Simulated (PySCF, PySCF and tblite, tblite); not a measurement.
# C6H7NO: conformers and averaged spectra, part 2 of 3

PySCF and tblite. Atoms count from 0. Earlier steps stand in the parts before.

### 7 Shieldings, conformer 2: wB97X-D/pcSseg-1 in chloroform

Job settings and geometry (Å):

```
{"job": {"xc": "wB97X-D", "basis": "pcSseg-1", "solvent": "chloroform", "kind": "nmr", "pop": false}, "charge": 0, "multiplicity": 1}
O      2.762737     0.732692    -0.317809
C      1.895975    -0.363315    -0.366720
C      0.515629     0.079071    -0.765941
C      0.213624     1.425783    -0.978836
C     -1.087191     1.760375    -1.345161
C     -2.030800     0.746267    -1.484557
C     -1.622378    -0.566427    -1.246464
N     -0.384488    -0.896279    -0.896272
H      3.631575     0.422314    -0.049573
H      1.808967    -0.879721     0.610098
H      2.220374    -1.131679    -1.096549
H      0.995889     2.174734    -0.855184
H     -1.361281     2.803955    -1.520430
H     -3.061955     0.961810    -1.771762
H     -2.336651    -1.392325    -1.346737
```

What it wrote:

```text
coarse grid: 13008 points
cycle   1  E = -362.5104692558  dE =  1.623e+00  |g| = 6.474e-01  |ddm| = 3.641e+00
cycle   2  E = -362.5174498498  dE = -6.981e-03  |g| = 6.811e-01  |ddm| = 1.045e+00
cycle   3  E = -362.5944307051  dE = -7.698e-02  |g| = 4.431e-02  |ddm| = 5.060e-01
cycle   4  E = -362.5949124288  dE = -4.817e-04  |g| = 1.532e-02  |ddm| = 7.087e-02
cycle   5  E = -362.5949734554  dE = -6.103e-05  |g| = 6.762e-03  |ddm| = 2.492e-02
cycle   6  E = -362.5949855769  dE = -1.212e-05  |g| = 1.254e-03  |ddm| = 7.225e-03
cycle   7  E = -362.5949863459  dE = -7.690e-07  |g| = 7.044e-04  |ddm| = 2.833e-03
final grid: 127056 points
cycle   8  E = -362.6544112345  dE = -1.570e-04  |g| = 5.040e-03  |ddm| = 4.916e-02
cycle   9  E = -362.6544136846  dE = -2.450e-06  |g| = 4.802e-03  |ddm| = 9.608e-03
cycle  10  E = -362.6544182501  dE = -4.566e-06  |g| = 7.628e-04  |ddm| = 3.642e-03
cycle  11  E = -362.6544184127  dE = -1.626e-07  |g| = 3.462e-04  |ddm| = 1.337e-03
cycle  12  E = -362.6544184486  dE = -3.587e-08  |g| = 6.745e-05  |ddm| = 4.442e-04
cycle  13  E = -362.6544184512  dE = -2.599e-09  |g| = 3.186e-05  |ddm| = 1.544e-04
cycle  14  E = -362.6544184517  dE = -4.964e-10  |g| = 7.918e-06  |ddm| = 5.946e-05
converged SCF energy = -362.6544184517

GIAO shielding tensors (ppm)
atom      isotropic    diamagn.    paramagn.     s11        s22        s33       span
  0 O      324.643     386.052     -61.409    285.788    292.570    395.572    109.784
  1 C      116.798     242.686    -125.888     97.150     98.660    154.584     57.434
  2 C       15.730     255.297    -239.567    -89.052     -3.789    140.031    229.083
  3 C       60.069     254.115    -194.046    -53.756     46.998    186.963    240.719
  4 C       39.389     252.622    -213.233    -78.911     16.190    180.887    259.799
  5 C       56.914     258.216    -201.302    -56.975     51.414    176.303    233.278
  6 C       28.286     250.390    -222.103    -84.326     23.197    145.988    230.314
  7 N      -73.084     332.870    -405.955   -355.774   -157.429    293.950    649.723
  8 H       30.046      28.068       1.979     19.454     26.420     44.266     24.812
  9 H       26.329      29.889      -3.560     21.214     26.684     31.090      9.876
 10 H       26.334      28.205      -1.871     21.063     26.675     31.263     10.200
 11 H       23.563      31.716      -8.152     19.326     21.662     29.702     10.376
 12 H       23.304      29.103      -5.799     20.116     23.306     26.489      6.374
 13 H       24.021      29.317      -5.295     21.325     23.909     26.830      5.505
 14 H       22.655      29.489      -6.834     18.597     23.168     26.200      7.603
```

Wall time 39 s (1 thread of Arm Neoverse V2, shared host); peak memory 1.1 GiB.

In short: HOMO -9.09 eV, LUMO 0.97 eV; dipole 0.87 D.

### 8 Single-point energy, conformer 2: CAM-B3LYP/def2-TZVP in chloroform

The job, as its differences from that of step 7:

```diff
@@ -1,2 +1,2 @@
-{"job": {"xc": "wB97X-D", "basis": "pcSseg-1", "solvent": "chloroform", "kind": "nmr", "pop": false}, "charge": 0, "multiplicity": 1}
+{"job": {"xc": "CAM-B3LYP", "basis": "def2-TZVP", "solvent": "chloroform", "kind": "sp"}, "charge": 0, "multiplicity": 1}
 O      2.762737     0.732692    -0.317809
```

What it wrote:

```text
coarse grid: 13008 points
cycle   1  E = -362.7023994663  dE =  1.538e+00  |g| = 6.683e-01  |ddm| = 3.118e+00
cycle   2  E = -362.6824145938  dE =  1.998e-02  |g| = 7.989e-01  |ddm| = 1.760e+00
cycle   3  E = -362.7883808413  dE = -1.060e-01  |g| = 5.400e-02  |ddm| = 1.031e+00
cycle   4  E = -362.7889039381  dE = -5.231e-04  |g| = 2.201e-02  |ddm| = 8.157e-02
cycle   5  E = -362.7890107874  dE = -1.068e-04  |g| = 7.663e-03  |ddm| = 3.346e-02
cycle   6  E = -362.7890238652  dE = -1.308e-05  |g| = 1.401e-03  |ddm| = 9.814e-03
cycle   7  E = -362.7890245019  dE = -6.367e-07  |g| = 6.741e-04  |ddm| = 2.809e-03
final grid: 127056 points
cycle   8  E = -362.7807109721  dE = -4.892e-05  |g| = 3.817e-03  |ddm| = 7.040e-02
cycle   9  E = -362.7807123564  dE = -1.384e-06  |g| = 2.986e-03  |ddm| = 1.061e-02
cycle  10  E = -362.7807143022  dE = -1.946e-06  |g| = 5.554e-04  |ddm| = 3.423e-03
cycle  11  E = -362.7807143518  dE = -4.962e-08  |g| = 3.054e-04  |ddm| = 9.096e-04
cycle  12  E = -362.7807143720  dE = -2.014e-08  |g| = 3.107e-05  |ddm| = 2.836e-04
cycle  13  E = -362.7807143722  dE = -2.582e-10  |g| = 1.239e-05  |ddm| = 8.951e-05
converged SCF energy = -362.7807143722
```

It took 34 s on 1 thread of Arm Neoverse V2, shared host; peak memory 1.4 GiB.

Key values: HOMO -8.46 eV, LUMO 0.33 eV; dipole 0.98 D.

### 9 Couplings, conformer 1: B3LYP/pcSseg-1+pcJ-1

Job settings and geometry (Å):

```
{"job": {"xc": "B3LYP", "basis": {"default": "pcSseg-1", "H": "pcJ-1"}, "nuclei": ["H", "F", "P", "Si", "B"], "kind": "j"}, "charge": 0, "multiplicity": 1}
O      2.569654    -0.443221     1.329416
C      1.989422    -0.419160     0.074883
C      0.755092     0.453807     0.047560
C     -0.063040     0.584494    -1.079921
C     -1.168312     1.421711    -1.004090
C     -1.423884     2.102029     0.188050
C     -0.553039     1.906268     1.254326
N      0.507213     1.102843     1.181315
H      2.047292     0.196324     1.849586
H      1.705240    -1.438486    -0.255410
H      2.693481    -0.036940    -0.695698
H      0.168618     0.034052    -1.994960
H     -1.829406     1.544832    -1.865396
H     -2.282137     2.768659     0.289440
H     -0.714338     2.417200     2.209875
```

What it wrote:

```text
coarse grid: 13008 points
cycle   1  E = -362.6263183959  dE =  1.308e+00  |g| = 7.143e-01  |ddm| = 3.470e+00
cycle   2  E = -362.5120668060  dE =  1.143e-01  |g| = 1.073e+00  |ddm| = 1.597e+00
cycle   3  E = -362.7217287076  dE = -2.097e-01  |g| = 1.005e-01  |ddm| = 1.058e+00
cycle   4  E = -362.7235100362  dE = -1.781e-03  |g| = 4.791e-02  |ddm| = 1.289e-01
cycle   5  E = -362.7240247182  dE = -5.147e-04  |g| = 1.944e-02  |ddm| = 5.886e-02
cycle   6  E = -362.7241208327  dE = -9.611e-05  |g| = 5.061e-03  |ddm| = 2.025e-02
cycle   7  E = -362.7241273170  dE = -6.484e-06  |g| = 5.472e-04  |ddm| = 4.678e-03
final grid: 127056 points
cycle   8  E = -362.7960407346  dE = -4.206e-05  |g| = 5.142e-03  |ddm| = 3.208e-02
cycle   9  E = -362.7960388392  dE =  1.895e-06  |g| = 5.956e-03  |ddm| = 9.611e-03
cycle  10  E = -362.7960472018  dE = -8.363e-06  |g| = 8.772e-04  |ddm| = 5.238e-03
cycle  11  E = -362.7960473397  dE = -1.379e-07  |g| = 2.816e-04  |ddm| = 8.174e-04
cycle  12  E = -362.7960473522  dE = -1.249e-08  |g| = 1.337e-04  |ddm| = 3.351e-04
cycle  13  E = -362.7960473566  dE = -4.390e-09  |g| = 2.599e-05  |ddm| = 1.453e-04
cycle  14  E = -362.7960473568  dE = -1.601e-10  |g| = 5.665e-06  |ddm| = 2.357e-05
converged SCF energy = -362.7960473568

Indirect spin-spin couplings (Hz)
  i      j    bonds     total        FC       PSO       DSO        SD
  8 H    9 H    3      5.488     5.937     2.846    -3.295         -
  8 H   10 H    3      2.691     3.109     2.480    -2.897         -
  8 H   11 H    5     -0.301    -0.082     1.117    -1.336         -
  8 H   13 H    7     -0.177    -0.034     0.644    -0.786         -
  9 H   10 H    2    -20.083   -20.055     1.671    -1.698         -
  9 H   11 H    4     -0.853    -1.002    -0.799     0.948         -
  9 H   13 H    6     -1.285    -1.086     0.919    -1.118         -
  9 H   14 H    5      0.427     0.664     1.087    -1.323         -
 10 H   11 H    4     -0.989    -1.098    -0.588     0.697         -
 10 H   12 H    5      0.163     0.303     0.717    -0.857         -
 10 H   13 H    6     -1.429    -1.231     0.906    -1.104         -
 10 H   14 H    5      0.419     0.646     1.042    -1.268         -
 11 H   12 H    3      8.730     8.966     0.178    -0.415         -
 11 H   13 H    4      0.594     0.920     1.508    -1.834         -
 11 H   14 H    5      0.871     1.204     1.560    -1.892         -
 12 H   13 H    3      8.140     8.373     0.271    -0.504         -
 12 H   14 H    4      1.295     1.614     1.546    -1.866         -
 13 H   14 H    3      5.573     5.778     0.227    -0.432         -
```

Run time: 42 s. Hardware: 1 thread of Arm Neoverse V2, shared host; peak memory 0.97 GiB.

This run: HOMO -6.96 eV, LUMO -1.25 eV; dipole 3.99 D.

### 10 Couplings, conformer 2: B3LYP/pcSseg-1+pcJ-1

Job settings and geometry (Å):

```
{"job": {"xc": "B3LYP", "basis": {"default": "pcSseg-1", "H": "pcJ-1"}, "nuclei": ["H", "F", "P", "Si", "B"], "kind": "j"}, "charge": 0, "multiplicity": 1}
O      2.762737     0.732692    -0.317809
C      1.895975    -0.363315    -0.366720
C      0.515629     0.079071    -0.765941
C      0.213624     1.425783    -0.978836
C     -1.087191     1.760375    -1.345161
C     -2.030800     0.746267    -1.484557
C     -1.622378    -0.566427    -1.246464
N     -0.384488    -0.896279    -0.896272
H      3.631575     0.422314    -0.049573
H      1.808967    -0.879721     0.610098
H      2.220374    -1.131679    -1.096549
H      0.995889     2.174734    -0.855184
H     -1.361281     2.803955    -1.520430
H     -3.061955     0.961810    -1.771762
H     -2.336651    -1.392325    -1.346737
```

What it wrote:

```text
coarse grid: 13008 points
cycle   1  E = -362.6230637405  dE =  1.284e+00  |g| = 7.057e-01  |ddm| = 3.480e+00
cycle   2  E = -362.5252672825  dE =  9.780e-02  |g| = 1.027e+00  |ddm| = 1.791e+00
cycle   3  E = -362.7185950595  dE = -1.933e-01  |g| = 8.528e-02  |ddm| = 1.188e+00
cycle   4  E = -362.7199559380  dE = -1.361e-03  |g| = 3.194e-02  |ddm| = 1.055e-01
cycle   5  E = -362.7202008232  dE = -2.449e-04  |g| = 7.173e-03  |ddm| = 3.638e-02
cycle   6  E = -362.7202075735  dE = -6.750e-06  |g| = 4.267e-03  |ddm| = 8.674e-03
cycle   7  E = -362.7202122776  dE = -4.704e-06  |g| = 6.499e-04  |ddm| = 4.523e-03
final grid: 127056 points
cycle   8  E = -362.7927699012  dE = -4.053e-05  |g| = 5.125e-03  |ddm| = 3.017e-02
cycle   9  E = -362.7927681494  dE =  1.752e-06  |g| = 5.848e-03  |ddm| = 1.046e-02
cycle  10  E = -362.7927764807  dE = -8.331e-06  |g| = 7.471e-04  |ddm| = 5.500e-03
cycle  11  E = -362.7927765920  dE = -1.113e-07  |g| = 2.487e-04  |ddm| = 8.253e-04
cycle  12  E = -362.7927766051  dE = -1.301e-08  |g| = 9.629e-05  |ddm| = 2.683e-04
cycle  13  E = -362.7927766073  dE = -2.217e-09  |g| = 2.620e-05  |ddm| = 1.092e-04
cycle  14  E = -362.7927766074  dE = -1.547e-10  |g| = 4.723e-06  |ddm| = 2.795e-05
converged SCF energy = -362.7927766074

Indirect spin-spin couplings (Hz)
  i      j    bonds     total        FC       PSO       DSO        SD
  8 H    9 H    3      1.463     1.669     0.695    -0.901         -
  8 H   10 H    3      1.179     1.397     0.748    -0.966         -
  8 H   11 H    5     -0.256     0.009     1.820    -2.084         -
  8 H   12 H    6     -0.189     0.010     1.092    -1.292         -
  8 H   13 H    7     -0.197     0.009     1.012    -1.219         -
  9 H   10 H    2    -17.127   -17.114     1.697    -1.711         -
  9 H   11 H    4     -1.577    -1.373     0.970    -1.174         -
  9 H   12 H    5      0.402     0.609     0.995    -1.202         -
  9 H   13 H    6     -1.350    -1.152     0.899    -1.098         -
  9 H   14 H    5      0.371     0.510     0.706    -0.844         -
 10 H   11 H    4     -1.504    -1.286     1.080    -1.298         -
 10 H   12 H    5      0.408     0.620     1.019    -1.230         -
 10 H   13 H    6     -1.271    -1.071     0.902    -1.103         -
 10 H   14 H    5      0.339     0.472     0.683    -0.816         -
 11 H   12 H    3      8.785     8.974     0.166    -0.355         -
 11 H   13 H    4      0.793     1.106     1.480    -1.793         -
 11 H   14 H    5      0.760     1.082     1.543    -1.866         -
 12 H   13 H    3      8.236     8.482     0.263    -0.509         -
 12 H   14 H    4      1.459     1.778     1.545    -1.864         -
 13 H   14 H    3      5.323     5.521     0.216    -0.414         -
```

It took 45 s on 1 thread of Arm Neoverse V2, shared host; peak memory 0.97 GiB.

Key values: HOMO -7.01 eV, LUMO -0.86 eV; dipole 0.80 D.

(Part 2 of 3 ends here.)
